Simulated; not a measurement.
**F on a Cl site in NaCl**

Aim: make a F on a Cl site in a supercell of 32 atoms of NaCl, relax it, and find its formation energy, moment and surroundings.

The COD entry's cell or inner coordinates are ideal or old and differ from later refinements, so a difference from it is no clean test against experiment.

Computed with an electronic-structure code (DFT PBE, scalar-relativistic, plane waves, PAW, unless a step's input says otherwise).

3 further runs of the same task are left out: 3 set aside as unsound or not needed.

### Step 1. Starting point

The structure is cubic, space group Fm-3m (No. 225). The conventional cell has a = 5.694 Å, b = 5.694 Å, c = 5.694 Å, α = 90.00°, β = 90.00°, γ = 90.00°. Around Na (site symmetry m-3m) lie 6 Cl at 2.85 Å. Cl (site symmetry m-3m) is surrounded by 6 Na at 2.85 Å.

Structure file:

```xyz
2
Lattice="0.0000 2.8471 2.8471 2.8471 0.0000 2.8471 2.8471 2.8471 0.0000" Properties=species:S:1:pos:R:3 pbc="T T T"
Na    0.0000    0.0000    0.0000
Cl    2.8471    2.8471    2.8471
```

This cell was relaxed beforehand with the same method: volume 23.08 Å³/atom, gap on the mesh 5.00 eV.

### Step 2. Host supercell without the defect

File input.yaml:

```yaml
crystal:
  lattice:
    - [-5.694186707, -5.694186707, -5.694186707]
    - [-5.694186707, 5.694186707, 5.694186707]
    - [5.694186707, 5.694186707, -5.694186707]
  atoms:
    - { symbol: Na, position: [0.0, 0.75, 0.25] }
    - { symbol: Na, position: [0.75, 0.75, 0.5] }
    - { symbol: Na, position: [0.5, 0.75, 0.75] }
    - { symbol: Na, position: [0.0, 0.25, 0.75] }
    - { symbol: Na, position: [1.0, 0.0, 0.0] }
    - { symbol: Na, position: [0.75, 0.0, 0.25] }
    - { symbol: Na, position: [0.5, 0.0, 0.5] }
    - { symbol: Na, position: [0.25, 0.0, 0.75] }
    - { symbol: Na, position: [0.25, 0.75, 0.0] }
    - { symbol: Na, position: [0.0, 0.5, 0.5] }
    - { symbol: Na, position: [0.75, 0.5, 0.75] }
    - { symbol: Na, position: [0.75, 0.25, 0.0] }
    - { symbol: Na, position: [0.5, 0.25, 0.25] }
    - { symbol: Na, position: [0.25, 0.25, 0.5] }
    - { symbol: Na, position: [0.5, 0.5, 0.0] }
    - { symbol: Na, position: [0.25, 0.5, 0.25] }
    - { symbol: Cl, position: [0.25, 0.0, 0.25] }
    - { symbol: Cl, position: [0.0, 0.0, 0.5] }
    - { symbol: Cl, position: [0.75, 0.0, 0.75] }
    - { symbol: Cl, position: [0.25, 0.5, 0.75] }
    - { symbol: Cl, position: [0.25, 0.25, 0.0] }
    - { symbol: Cl, position: [0.0, 0.25, 0.25] }
    - { symbol: Cl, position: [0.75, 0.25, 0.5] }
    - { symbol: Cl, position: [0.5, 0.25, 0.75] }
    - { symbol: Cl, position: [0.5, 0.0, 0.0] }
    - { symbol: Cl, position: [0.25, 0.75, 0.5] }
    - { symbol: Cl, position: [0.0, 0.75, 0.75] }
    - { symbol: Cl, position: [0.0, 0.5, 0.0] }
    - { symbol: Cl, position: [0.75, 0.5, 0.25] }
    - { symbol: Cl, position: [0.5, 0.5, 0.5] }
    - { symbol: Cl, position: [0.75, 0.75, 0.0] }
    - { symbol: Cl, position: [0.5, 0.75, 0.25] }
basis:
  ecutwfc: 420
  xc_grid: 2
kpoints:
  mp_grid: { grid: [2, 2, 2], shift: [0.5, 0.5, 0.5] }
hamiltonian:
  xc: pbe
scf:
  occupations: { method: gaussian, width: 0.01 }
output:
  forces: true
  stress: true
  eigenvalues: true
  write_density: true
  write_potential: true
  elf: true
  volumetric_format: npy
```

Started as:

```bash
$ dft run input.yaml --threads 8 --pin off --max-ram 22528MiB --backend cpu --events-out ev --progress --plain --runs-dir out
```

The session goes on with these runs: relaxation at the host's cell.

**Question.** What will these runs give? Wanted: formation energy, neutral; nearest atoms after relaxation, one image of each, neutral.

**Answer**, as computed:

| quantity | value |
| --- | --- |
| formation energy, neutral | -1.21 eV |
| nearest atoms after relaxation, one image of each, neutral | 6 Na at 2.64 Å |

In words: The formation energy is negative (-1.21 eV) against the pure elements; that shows a strong bond to the host, and competing compounds set the real limit. Spin polarisation was off in the neutral run, so a moment could not show there. A cell of 32 sites leaves finite-size errors of tenths of an eV, or more where the defect fills or empties host bands. A distortion of lower symmetry was not tried.

Wall times with 32 atoms in the input, where recorded: PBE single point, 9.2 s; PBE relaxation, 28 s. They ran on 8 threads of Intel Xeon at 2.5 GHz (Skylake/Cascade Lake). The times give a sense of scale, and aren't a controlled comparison. The machines were shared, so the times are rough. The program was a development build.
